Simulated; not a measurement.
# Zn2As3: a trial structure relaxed, part 3 of 3

Where does Zn2As3 go from the start given, tetradymite type (R-3m, No. 166)?

DFT PBE, scalar-relativistic, plane waves, PAW.

## Step 4: Relaxing cell and atoms

The input, input.yaml:

```yaml
crystal:
  lattice:
    - [1.8802287718, 1.0855505875, 7.877856917]
    - [-1.8802287718, 1.0855505875, 7.877856917]
    - [0.0, -2.171101175, 7.877856917]
  atoms:
    - { symbol: Zn, position: [0.3928341274, 0.3928341274, 0.3928341274] }
    - { symbol: Zn, position: [0.6071658726, 0.6071658726, 0.6071658726] }
    - { symbol: As, position: [0.0, 0.0, 0.0] }
    - { symbol: As, position: [0.1974932491, 0.1974932491, 0.1974932491] }
    - { symbol: As, position: [0.8025067509, 0.8025067509, 0.8025067509] }
basis:
  ecutwfc: 420
kpoints:
  mp_grid: { grid: [12, 12, 12] }
hamiltonian:
  xc: pbe
scf:
  occupations: { method: gaussian, width: 0.1 }
output:
  forces: true
  stress: true
  eigenvalues: true
  write_density: true
  write_potential: true
  elf: true
  volumetric_format: npy
relax:
  adjacent_minimum: "off"
  f_tol: 0.01
  max_steps: 80
  cell: { stress_tol: 0.05 }
```

Command:

```console
$ dft run input.yaml --threads 1 --pin off --max-ram 2560MiB --backend cpu --events-out ev --progress --plain --runs-dir out
```

The program printed:

```text
Warning: RAYON_NUM_THREADS=1 ignored (pool sized by the plan → 1); use --threads N
basis.fft_grid_basis auto: the FFT boxes are laid along the combinations [[1, -1, 0], [0, 1, 0], [0, -1, 1]] of the cell's own vectors, 3.760, 8.172 and 3.760 Å long. The dense box has 27×60×27 points. Along the cell's own vectors, as sized, it would have 60×60×60, 4.94 times as many. Of the 12 symmetry operations that the crystal satisfies within crystal.symmetry.tolerance (time reversal apart; of a slab, those that keep its plane) the dense box along the cell's own vectors carries 12, and the one as laid loses 8 of those. basis.fft_grid_basis: typed keeps the cell's own vectors: state it where this run's energies or levels are differenced outside the engine with another run's, or held beside a run that keeps those vectors. Those combinations have planes normal to reciprocal vector 3, as the cell's own vectors have. Each planar average written beside output.write_density, output.write_potential has a row for each plane of the box: 27. The volumetric files lie along those combinations, not along the cell's own vectors: a cube or XSF file states them, and fields.json those of NumPy files.
Engine: dft, x86_64-unknown-linux-gnu
Pseudopotentials: kind: paw
Pseudopotential: Zn, paw, valence charge 12, recommended cutoff 420 eV (normal), Zn.paw
Pseudopotential: As, paw, valence charge 15, recommended cutoff 420 eV (normal), As.paw
Functional definition: PBE
  parameter kappa = 0.804
  parameter beta = 0.06672455060314922
  exchange = pbe_x(kappa = kappa, mu = beta*pi^2/3)
  correlation = pbe_c(beta = beta)
Crystal: 5 atoms, lattice volume = 96.476 Å³
Basis set: ecut = 420 eV, 1899 PW (Γ), FFT grids on a1−a2, a2, −a2+a3, exchange–correlation on 54×120×54 points (8 copies of the dense FFT grid, shifted against one another)
Bands: 42, of which v1, the nominal top of the filled ones, is band 35 counted from 1 (34 counted from 0)
Symmetry: 12 space group operations
Space group: R-3m (ITA 166), of the structure as read, at distance tolerance 4.6e-5 Å
k-points: 189 of 1728
Non-local potential: Zn, projectors of the file, l = 0: 2, l = 1: 2, l = 2: 3, l = 3: 1
Non-local potential: As, projectors of the file, l = 0: 2, l = 1: 2, l = 2: 3, l = 3: 1
PAW form: soft (Blöchl's): semilocal exchange-correlation on the pseudo side does not see the compensation charge
PAW one-centre angular grid: Zn, 590 points (default); XC on 64 Gauss nodes
PAW one-centre angular grid: As, 590 points (default); XC on 64 Gauss nodes
Initial density: superposition of atomic densities (neutral atoms: chi_scale 0, normalization atom), corrected by the library's trained network
Initial wavefunctions: pseudopotential atomic-orbital guess
Functional: x = pbe(κ = 0.804, μ = 0.2195149727645171), c = pbe(β = 0.06672455060314922)
SCF iter   1: F=—  HF=-21206.209026 eV  |F-HF|=—  |Δ(HF+E_count)|=         —  Δρ=2.78e-3  dr2=4.67e-2  ethr=1.77e-3  ⟨swp⟩=5.9  Hψ=30955  notcnv=0  defer=2
preconditioner: auto → Kerker (q_TF=auto, 2.580 Å⁻¹)  [metal: Δε(μ)=0.012 eV  Ē_g=10.141 eV  σ=0.100 eV  W_gap=0.07  n_scr=30 (ndim 8)  ℏωp=23.6 eV  f_vac=0.000  D(μ)=2.33/eV (n_scr^D=16)]
SCF iter   2: F=—  HF=-21206.204231 eV  |F-HF|=—  |Δ(HF+E_count)|=   4.80e-3  Δρ=1.93e-3  dr2=2.21e-2  ethr=6.77e-5  ⟨swp⟩=1.0  Hψ=9450  notcnv=0  defer=5
SCF iter   3: F=—  HF=-21206.200662 eV  |F-HF|=—  |Δ(HF+E_count)|=   3.57e-3  Δρ=7.38e-4  dr2=1.86e-3  ethr=3.20e-5  ⟨swp⟩=2.0  Hψ=8685  notcnv=0  defer=5
SCF iter   4: F=—  HF=-21206.200248 eV  |F-HF|=—  |Δ(HF+E_count)|=   4.13e-4  Δρ=4.29e-4  dr2=2.01e-4  ethr=2.70e-6  ⟨swp⟩=2.0  Hψ=12076  notcnv=0  defer=5
SCF iter   5: F=—  HF=-21206.200242 eV  |F-HF|=—  |Δ(HF+E_count)|=   6.32e-6  Δρ=2.30e-4  dr2=6.88e-5  ethr=2.91e-7  ⟨swp⟩=2.4  Hψ=12419  notcnv=0  defer=5
SCF iter   6: F=—  HF=-21206.200231 eV  |F-HF|=—  |Δ(HF+E_count)|=   1.07e-5  Δρ=9.80e-5  dr2=2.30e-5  ethr=9.97e-8  ⟨swp⟩=2.0  Hψ=12094  notcnv=0  defer=15
SCF iter   7: F=—  HF=-21206.200231 eV  |F-HF|=—  |Δ(HF+E_count)|=   6.26e-8  Δρ=4.19e-5  dr2=2.36e-6  ethr=3.34e-8  ⟨swp⟩=2.7  Hψ=11075  notcnv=0  defer=16
SCF iter   8: F=—  HF=-21206.200232 eV  |F-HF|=—  |Δ(HF+E_count)|=   9.91e-7  Δρ=1.49e-5  dr2=5.36e-7  ethr=3.43e-9  ⟨swp⟩=2.0  Hψ=14006  notcnv=0  defer=17
SCF iter   9: F=-21206.200232 eV  HF=-21206.200232 eV  |F-HF|=2.24e-8  |Δ(HF+E_count)|=   6.71e-7  Δρ=6.90e-6  dr2=4.77e-8  ethr=1.45e-10  ⟨swp⟩=10.3  Hψ=60246  notcnv=0
SCF 1 converged in 9 iterations: F = -21206.200232 eV  dr2 = 4.77e-8
relax step   1: F+E_penalty+E_count = -21206.20023167 eV  Δ(F+E_penalty+E_count) = +0.000e0 eV  max|allowed force component| = 7.316e-2 eV/Å  Δτ_max = 0.0000 Å  P = +0.249 GPa  Ω = 96.476 Å³  (9 SCF iters, dr2 threshold 1.00e-7 eV, accepted)
Crystal: 5 atoms, lattice volume = 97.077 Å³
Basis set: ecut = 420 eV, 1911 PW (Γ), FFT grids on a1−a2, a2, −a2+a3, exchange–correlation on 54×120×54 points (8 copies of the dense FFT grid, shifted against one another)
Initial density: handed on by an earlier stage of this run
Initial wavefunctions: those handed on with the density
iter 1 solved again at ethr=4.00e-6 eV; its pass at ethr=3.10e-3 eV (dr2=2.76e-3 eV) is discarded
SCF iter   1: F=—  HF=-21206.202892 eV  |F-HF|=—  |Δ(HF+E_count)|=         —  Δρ=1.27e-3  dr2=2.81e-3  ethr=4.00e-6  ⟨swp⟩=2.1  Hψ=31395  notcnv=0
preconditioner: auto → Kerker (q_TF=auto, 2.577 Å⁻¹)  [metal: Δε(μ)=0.015 eV  Ē_g=10.072 eV  σ=0.100 eV  W_gap=0.08  n_scr=30 (ndim 8)  ℏωp=23.5 eV  f_vac=0.000  D(μ)=2.34/eV (n_scr^D=16)]
SCF iter   2: F=—  HF=-21206.202533 eV  |F-HF|=—  |Δ(HF+E_count)|=   3.59e-4  Δρ=6.30e-4  dr2=6.32e-4  ethr=4.00e-6  ⟨swp⟩=1.0  Hψ=7938  notcnv=0
SCF iter   3: F=—  HF=-21206.202444 eV  |F-HF|=—  |Δ(HF+E_count)|=   8.83e-5  Δρ=1.37e-4  dr2=2.82e-5  ethr=9.15e-7  ⟨swp⟩=2.2  Hψ=11281  notcnv=0
SCF iter   4: F=—  HF=-21206.202440 eV  |F-HF|=—  |Δ(HF+E_count)|=   4.69e-6  Δρ=7.24e-5  dr2=3.45e-6  ethr=4.09e-8  ⟨swp⟩=2.0  Hψ=14412  notcnv=0
SCF iter   5: F=—  HF=-21206.202441 eV  |F-HF|=—  |Δ(HF+E_count)|=   1.55e-6  Δρ=5.14e-5  dr2=1.53e-6  ethr=5.00e-9  ⟨swp⟩=2.0  Hψ=11324  notcnv=0
SCF iter   6: F=-21206.202440 eV  HF=-21206.202440 eV  |F-HF|=4.25e-8  |Δ(HF+E_count)|=   9.21e-7  Δρ=1.06e-5  dr2=1.32e-7  ethr=4.85e-10  ⟨swp⟩=6.1  Hψ=53793  notcnv=0
SCF 2 converged in 6 iterations: F = -21206.202440 eV  dr2 = 1.32e-7
relax step   2: F+E_penalty+E_count = -21206.20244030 eV  Δ(F+E_penalty+E_count) = -2.209e-3 eV  max|allowed force component| = 5.401e-2 eV/Å  Δτ_max = 0.0176 Å  P = -0.128 GPa  Ω = 97.077 Å³  energy of the carried Pulay correction = -1.952e-4 eV  (6 SCF iters, dr2 threshold 3.34e-7 eV, accepted)
Crystal: 5 atoms, lattice volume = 97.210 Å³
Basis set: ecut = 420 eV, 1929 PW (Γ), FFT grids on a1−a2, a2, −a2+a3, exchange–correlation on 54×120×54 points (8 copies of the dense FFT grid, shifted against one another)
iter 1 solved again at ethr=8.29e-6 eV; its pass at ethr=3.10e-3 eV (dr2=5.72e-3 eV) is discarded
SCF iter   1: F=—  HF=-21206.204252 eV  |F-HF|=—  |Δ(HF+E_count)|=         —  Δρ=1.21e-3  dr2=5.77e-3  ethr=8.29e-6  ⟨swp⟩=2.6  Hψ=33076  notcnv=0
preconditioner: auto → Kerker (q_TF=auto, 2.577 Å⁻¹)  [metal: Δε(μ)=0.005 eV  Ē_g=10.077 eV  σ=0.100 eV  W_gap=0.03  n_scr=30 (ndim 8)  ℏωp=23.5 eV  f_vac=0.000  D(μ)=2.35/eV (n_scr^D=16)]
SCF iter   2: F=—  HF=-21206.203749 eV  |F-HF|=—  |Δ(HF+E_count)|=   5.03e-4  Δρ=5.88e-4  dr2=1.57e-3  ethr=8.29e-6  ⟨swp⟩=1.0  Hψ=7938  notcnv=0
SCF iter   3: F=—  HF=-21206.203585 eV  |F-HF|=—  |Δ(HF+E_count)|=   1.64e-4  Δρ=2.11e-4  dr2=1.62e-4  ethr=2.28e-6  ⟨swp⟩=2.0  Hψ=12541  notcnv=0
SCF iter   4: F=—  HF=-21206.203559 eV  |F-HF|=—  |Δ(HF+E_count)|=   2.57e-5  Δρ=1.21e-4  dr2=2.83e-5  ethr=2.34e-7  ⟨swp⟩=2.0  Hψ=11617  notcnv=0
SCF iter   5: F=—  HF=-21206.203556 eV  |F-HF|=—  |Δ(HF+E_count)|=   2.33e-6  Δρ=8.18e-5  dr2=8.54e-6  ethr=4.10e-8  ⟨swp⟩=2.1  Hψ=10877  notcnv=0
SCF iter   6: F=—  HF=-21206.203553 eV  |F-HF|=—  |Δ(HF+E_count)|=   3.57e-6  Δρ=2.66e-5  dr2=1.17e-6  ethr=1.24e-8  ⟨swp⟩=2.0  Hψ=12552  notcnv=0
SCF iter   7: F=-21206.203553 eV  HF=-21206.203553 eV  |F-HF|=6.80e-8  |Δ(HF+E_count)|=   8.52e-8  Δρ=1.03e-5  dr2=9.30e-8  ethr=3.37e-10  ⟨swp⟩=9.6  Hψ=57377  notcnv=0
SCF 3 converged in 7 iterations: F = -21206.203553 eV  dr2 = 9.30e-8
relax step   3: F+E_penalty+E_count = -21206.20355292 eV  Δ(F+E_penalty+E_count) = -1.113e-3 eV  max|allowed force component| = 2.011e-2 eV/Å  Δτ_max = 0.0126 Å  P = -0.093 GPa  Ω = 97.210 Å³  energy of the carried Pulay correction = -2.384e-4 eV  (7 SCF iters, dr2 threshold 2.32e-7 eV, accepted)
Crystal: 5 atoms, lattice volume = 97.140 Å³
iter 1 solved again at ethr=2.14e-6 eV; its pass at ethr=3.10e-3 eV (dr2=1.48e-3 eV) is discarded
SCF iter   1: F=—  HF=-21206.203921 eV  |F-HF|=—  |Δ(HF+E_count)|=         —  Δρ=6.18e-4  dr2=1.50e-3  ethr=2.14e-6  ⟨swp⟩=1.9  Hψ=28033  notcnv=0
preconditioner: auto → Kerker (q_TF=auto, 2.577 Å⁻¹)  [metal: Δε(μ)=0.010 eV  Ē_g=10.078 eV  σ=0.100 eV  W_gap=0.06  n_scr=30 (ndim 8)  ℏωp=23.5 eV  f_vac=0.000  D(μ)=2.35/eV (n_scr^D=16)]
SCF iter   2: F=—  HF=-21206.203782 eV  |F-HF|=—  |Δ(HF+E_count)|=   1.39e-4  Δρ=2.99e-4  dr2=4.04e-4  ethr=2.14e-6  ⟨swp⟩=1.0  Hψ=7938  notcnv=0
SCF iter   3: F=—  HF=-21206.203736 eV  |F-HF|=—  |Δ(HF+E_count)|=   4.59e-5  Δρ=8.74e-5  dr2=3.55e-5  ethr=5.86e-7  ⟨swp⟩=2.0  Hψ=12548  notcnv=0
SCF iter   4: F=—  HF=-21206.203734 eV  |F-HF|=—  |Δ(HF+E_count)|=   2.48e-6  Δρ=5.74e-5  dr2=6.50e-6  ethr=5.15e-8  ⟨swp⟩=2.0  Hψ=11667  notcnv=0
SCF iter   5: F=—  HF=-21206.203733 eV  |F-HF|=—  |Δ(HF+E_count)|=   6.23e-7  Δρ=4.74e-5  dr2=2.50e-6  ethr=9.42e-9  ⟨swp⟩=2.2  Hψ=11085  notcnv=0
SCF iter   6: F=—  HF=-21206.203732 eV  |F-HF|=—  |Δ(HF+E_count)|=   1.06e-6  Δρ=1.24e-5  dr2=3.07e-7  ethr=3.63e-9  ⟨swp⟩=2.0  Hψ=12537  notcnv=0
SCF iter   7: F=—  HF=-21206.203732 eV  |F-HF|=—  |Δ(HF+E_count)|=   3.08e-8  Δρ=4.69e-6  dr2=2.14e-8  ethr=3.93e-11  ⟨swp⟩=6.0  Hψ=52503  notcnv=0
SCF iter   8: F=-21206.203732 eV  HF=-21206.203732 eV  |F-HF|=2.40e-10  |Δ(HF+E_count)|=   8.14e-9  Δρ=1.86e-6  dr2=3.85e-9  ethr=3.10e-11  ⟨swp⟩=7.0  Hψ=47738  notcnv=0
SCF 4 converged in 8 iterations: F = -21206.203732 eV  dr2 = 3.85e-9
relax step   4: F+E_penalty+E_count = -21206.20373223 eV  Δ(F+E_penalty+E_count) = -1.793e-4 eV  max|allowed force component| = 7.525e-3 eV/Å  Δτ_max = 0.0071 Å  P = +0.024 GPa  Ω = 97.140 Å³  energy of the carried Pulay correction = -2.156e-4 eV  (8 SCF iters, dr2 threshold 2.71e-8 eV, accepted)
Initial wavefunctions: pseudopotential atomic-orbital guess (no wavefunctions were taken with the density)
iter 1 solved again at ethr=4.18e-8 eV; its pass at ethr=3.10e-3 eV (dr2=2.89e-5 eV) is discarded
SCF iter   1: F=—  HF=-21206.203682 eV  |F-HF|=—  |Δ(HF+E_count)|=         —  Δρ=1.69e-4  dr2=6.11e-7  ethr=4.18e-8  ⟨swp⟩=2.6  Hψ=47943  notcnv=0
preconditioner: auto → Kerker (q_TF=auto, 2.577 Å⁻¹)  [metal: Δε(μ)=0.001 eV  Ē_g=10.077 eV  σ=0.100 eV  W_gap=0.00  n_scr=30 (ndim 8)  ℏωp=23.5 eV  f_vac=0.000  D(μ)=2.36/eV (n_scr^D=16)]
SCF iter   2: F=—  HF=-21206.203875 eV  |F-HF|=—  |Δ(HF+E_count)|=   1.93e-4  Δρ=8.69e-5  dr2=2.40e-7  ethr=8.85e-10  ⟨swp⟩=2.0  Hψ=10570  notcnv=0
SCF iter   3: F=—  HF=-21206.203939 eV  |F-HF|=—  |Δ(HF+E_count)|=   6.37e-5  Δρ=1.68e-5  dr2=2.54e-8  ethr=3.47e-10  ⟨swp⟩=2.0  Hψ=10725  notcnv=0
SCF iter   4: F=—  HF=-21206.203941 eV  |F-HF|=—  |Δ(HF+E_count)|=   2.06e-6  Δρ=1.27e-6  dr2=2.17e-9  ethr=3.68e-11  ⟨swp⟩=2.0  Hψ=11330  notcnv=0
SCF iter   5: F=—  HF=-21206.203941 eV  |F-HF|=—  |Δ(HF+E_count)|=   2.06e-9  Δρ=5.73e-7  dr2=5.51e-10  ethr=3.14e-12  ⟨swp⟩=2.0  Hψ=9830  notcnv=0
SCF iter   6: F=—  HF=-21206.203941 eV  |F-HF|=—  |Δ(HF+E_count)|=  2.15e-10  Δρ=4.00e-7  dr2=1.43e-10  ethr=1.00e-12  ⟨swp⟩=2.7  Hψ=14551  notcnv=0
SCF iter   7: F=-21206.203941 eV  HF=-21206.203941 eV  |F-HF|=7.28e-12  |Δ(HF+E_count)|=  8.22e-10  Δρ=1.17e-7  dr2=2.37e-11  ethr=1.00e-12  ⟨swp⟩=5.1  Hψ=34854  notcnv=0
SCF 5 converged in 7 iterations: F = -21206.203941 eV  dr2 = 2.37e-11
relax step   5: F+E_penalty+E_count = -21206.20394102 eV  Δ(F+E_penalty+E_count) = -2.088e-4 eV  max|allowed force component| = 7.503e-3 eV/Å  Δτ_max = 0.0000 Å  P = +0.024 GPa  Ω = 97.140 Å³  stress off target by 2.87e-2 GPa  SCF on the basis re-selected at this cell (its energy is not comparable with the rows above)  (7 SCF iters)
basis re-selected at this cell: Δ(F+E_penalty+E_count) = -2.088e-4 eV, ΔP = +0.000 GPa vs the last step (what re-selecting the basis moved, of the pressure what is left beyond the Pulay correction that the steps carried, after the strain that the cell walked since its last selection, with what the two solves' SCF thresholds leave and, on support functions, any second-order correction that the steps lacked; it is no measure of the basis error at this ecutwfc). This SCF's stress stands 2.87e-2 GPa from its target on what of the cell is left free (relax.cell.stress_tol is 5.00e-2 GPa) and its largest allowed force component is 7.50e-3 eV/Å (relax.f_tol is 1.00e-2 eV/Å): within both
SCF converged after 7 iterations
Free energy (F): -21206.203941 eV
Harris-Foulkes:  -21206.203941 eV  (|F-HF|=7.28e-12)
Internal energy: -21206.192152 eV  (E = F + TS)
E sigma→0 (E₀):  -21206.198047 eV
Entropy (-TS):   -0.011789 eV (-2.358 meV/atom)
Fermi energy:    10.070084 eV
--- Per-component energies (eV) ---
  E_band       = -620.834565
  E_kinetic    = 568.484898
  E_local      = -8166.859908  (includes V_loc(G=0)·N_el)
  E_nonlocal   = -786.709981
  E_hartree    = 4098.542313
  E_xc         = -511.397179
  E_vxc        = -340.722444  (∫ρ·V_xc dr)
  E_paw        = -9157.828889  (= ΣΔE_a)
  E_vpaw       = -92.110923  (= ΣTr[D̂ρ^β])
  E_aug_tail   = -0.000720  (compensation charges beyond the density's cutoff)
  E_ewald      = -7250.422687
  E_smearing   = -0.011789  (= −TS)
  E_closure    = -0.000000  (closes the sum)
  Σ components = -21206.203941   (vs F -21206.203941, Δ=0.00e0)
--- Forces (eV/Å), atoms counted from 1 ---
  atom   1  Zn    -0.00000000    -0.00000000     0.00042164
  atom   2  Zn     0.00000000     0.00000000    -0.00042164
  atom   3  As     0.00000000     0.00000000    -0.00000000
  atom   4  As    -0.00000000    -0.00000000    -0.00750341
  atom   5  As     0.00000000     0.00000000     0.00750341
  max |Σ_I F_I| component: 8.67e-19 eV/Å
--- Stress (GPa, compression-positive) ---
        0.021664      -0.000000      -0.000000
       -0.000000       0.021664       0.000000
       -0.000000       0.000000       0.028745
  P = ⅓ Tr σ = 0.0240 GPa (0.240 kbar)
--- Band table (eV; the first three rows and the last of 189) ---
  k-point 0: bands = ["-25.9517", "-25.9517", "-25.9218", "-25.9218", "-25.9082", "-25.8816", "-25.8816", "-25.8722", "-25.8532", "-25.8532", "-25.1529", "-25.1529", "-25.1447", "-25.1406", "-25.1406", "-3.7567", "-1.8285", "0.5992", "2.8551", "2.8551", "2.9271", "3.0301", "3.0301", "3.0583", "3.0583", "3.0761", "3.1708", "3.1708", "6.3491", "7.1154", "8.9332", "8.9332", "10.6784", "10.6784", "11.0371", "11.7737", "11.7737", "13.3373", "14.2750", "14.9566", "14.9566", "16.2826"]
  k-point 1: bands = ["-25.9515", "-25.9503", "-25.9216", "-25.9210", "-25.9078", "-25.8822", "-25.8817", "-25.8726", "-25.8547", "-25.8533", "-25.1530", "-25.1529", "-25.1446", "-25.1406", "-25.1404", "-3.6751", "-1.7680", "0.6422", "2.8489", "2.8592", "2.9137", "3.0317", "3.0436", "3.0581", "3.0637", "3.0729", "3.1719", "3.1759", "6.1708", "7.1845", "8.4996", "8.7331", "10.0265", "10.5792", "11.0861", "11.6818", "11.8159", "13.8626", "14.2653", "14.9730", "15.3424", "16.6697"]
  k-point 2: bands = ["-25.9511", "-25.9463", "-25.9211", "-25.9186", "-25.9067", "-25.8839", "-25.8820", "-25.8737", "-25.8589", "-25.8535", "-25.1531", "-25.1528", "-25.1443", "-25.1406", "-25.1401", "-3.4331", "-1.5939", "0.7417", "2.8404", "2.8675", "2.8957", "3.0332", "3.0348", "3.0624", "3.0832", "3.0892", "3.1746", "3.1899", "5.6106", "7.2398", "8.0785", "8.3138", "8.9389", "10.0199", "10.1723", "12.0678", "12.2804", "13.3256", "15.0446", "15.5972", "16.2242", "16.2270"]
  k-point 188: bands = ["-25.9517", "-25.9517", "-25.9218", "-25.9218", "-25.9082", "-25.8816", "-25.8816", "-25.8722", "-25.8532", "-25.8532", "-25.1529", "-25.1529", "-25.1447", "-25.1406", "-25.1406", "-3.6840", "-2.1167", "1.2724", "2.7673", "2.8519", "2.8519", "3.0303", "3.0303", "3.0597", "3.0597", "3.0803", "3.1729", "3.1729", "4.7745", "8.9389", "8.9389", "9.5264", "9.9892", "10.7212", "10.7212", "11.6247", "11.6247", "12.9109", "14.9493", "15.6752", "15.6752", "15.8858"]
--- Relaxed structure (4 steps of the walk, 4 accepted, 1 SCFs on fresh bases) ---
  F+E_penalty+E_count = -21206.20394102 eV   max|allowed force component| = 7.503e-3 eV/Å   (the final SCF, on the basis selected at the relaxed cell)
  cell:  # Å, volume = 97.1400 Å³
    - [1.8931541423942688, 1.0930130537287865, 7.8241193668434175]
    - [-1.8931541423942688, 1.0930130537287865, 7.8241193668434175]
    - [5.354543538870754e-20, -2.186026107457573, 7.8241193668434175]
  atoms:
    - { symbol: Zn, position: [0.39125633791540465, 0.39125633791540465, 0.39125633791540465] }
    - { symbol: Zn, position: [0.6087436620845954, 0.6087436620845954, 0.6087436620845954] }
    - { symbol: As, position: [-2.7525307552765554e-21, -2.7525307552765234e-21, -2.752530755276615e-21] }
    - { symbol: As, position: [0.19758373304067087, 0.19758373304067087, 0.19758373304067087] }
    - { symbol: As, position: [0.8024162669593292, 0.8024162669593292, 0.8024162669593292] }
```

It took 1.9 min on 1 thread of Intel Xeon 6975P-C (Granite Rapids), shared host; peak memory 0.83 GiB.

Relaxation path:

```
step  E - E(step 1) (eV/cell)  largest force component (eV/Å)  pressure (GPa)  volume (Å³)
   1                   0.0000                          0.0732            0.25        96.48
   2                  -0.0022                          0.0540           -0.13        97.08
   3                  -0.0033                          0.0201           -0.09        97.21
   4                  -0.0035                          0.0075            0.02        97.14
   5                  -0.0037                          0.0075            0.02        97.14
```

Step 1 is the start. Step 5 repeats the geometry before it on a plane-wave basis chosen anew for that cell, so its energy need not be comparable with the rows above.

Lengths and angles in the start's conventional setting:

|  | before | after | change |
| --- | --- | --- | --- |
| a (Å) | 3.760 | 3.786 | +0.7 % |
| b (Å) | 3.760 | 3.786 | +0.7 % |
| c (Å) | 23.634 | 23.472 | -0.7 % |
| volume (Å³/atom) | 19.30 | 19.43 | +0.7 % |
| shortest distance (Å) | 2.587 | 2.574 | -0.5 % |
| space group (0.01 Å) | R-3m | R-3m | same |

The run keeps the 12 symmetry operations of the start, so it could not have lowered the symmetry.

Axes a, b and c in the maps are those of this run's conventional cell (a, b, c = 3.786, 3.786, 23.472 Å).

Density in a lattice plane of the grid's cell (edges 3.79 and 23.47 Å, at 0.000 of the third edge), which holds Zn and As.

Ten even steps from ' ' (0.04 e/Å³) to '@' (33.88 e/Å³):
```
            
            
            
@@          
            
            
            
%%          
            
            
            
%%          
            
            
            
@@          
            
            
            
@@          
```
Columns run along the first of these edges and rows up along the second, over one cell in 6 and 20 even steps from the bottom left corner. Atoms in the plane (fractional): Zn at (0.00, 0.39), Zn at (0.00, 0.61), As at (0.00, 0.00), As at (0.00, 0.20), As at (0.00, 0.80).

ELF in the same plane.

Values, 12 rows by 6 columns:
```
0.07 0.10 0.21 0.24 0.21 0.10
0.53 0.59 0.49 0.40 0.49 0.59
0.61 0.46 0.22 0.19 0.22 0.45
0.14 0.23 0.55 0.63 0.55 0.23
0.07 0.19 0.21 0.18 0.21 0.19
0.03 0.11 0.48 0.68 0.48 0.11
0.07 0.19 0.21 0.18 0.21 0.19
0.14 0.23 0.55 0.63 0.55 0.23
0.61 0.45 0.22 0.19 0.22 0.46
0.53 0.59 0.49 0.40 0.49 0.59
0.07 0.10 0.21 0.24 0.21 0.10
0.35 0.52 0.54 0.17 0.54 0.52
```
Columns run along the first of these edges and rows up along the second, over one cell in 6 and 12 even steps from the bottom left corner. Atoms in the plane (fractional): Zn at (0.00, 0.39), Zn at (0.00, 0.61), As at (0.00, 0.00), As at (0.00, 0.20), As at (0.00, 0.80).

Both are smooth fields of the valence electrons: close to the nuclei they are not physical.

The highest ELF values outside the cores: 0.72 beside As, off the lines to its neighbours, 0.9 Å from As; 0.71 in the shell around As, 0.9 Å from As; 0.69 on the As–As line, 1.3 Å from As.

## Step 5: Results

The summary covers parts 1 to 3. Changes of volume or cell count from the first structure of part 1.

Formation energies count from the elements, computed with the same settings in runs not shown here.

| quantity | value |
| --- | --- |
| cell (conventional) | a = 3.786 Å, b = 3.786 Å, c = 23.472 Å, α = 90.00°, β = 90.00°, γ = 120.00° |
| space group | R-3m (No. 166) |
| volume | 19.43 Å³/atom |
| gap on the mesh | none (metal) |
| formation energy from the elements | +0.054 eV/atom |

**Reading.** The space group stayed R-3m, and from the first guess the volume went from 18.37 to 19.43 Å³/atom. The formation energy of +0.05 eV/atom is positive, so the elements lie lower than this structure; another structure of the compound can lie lower.
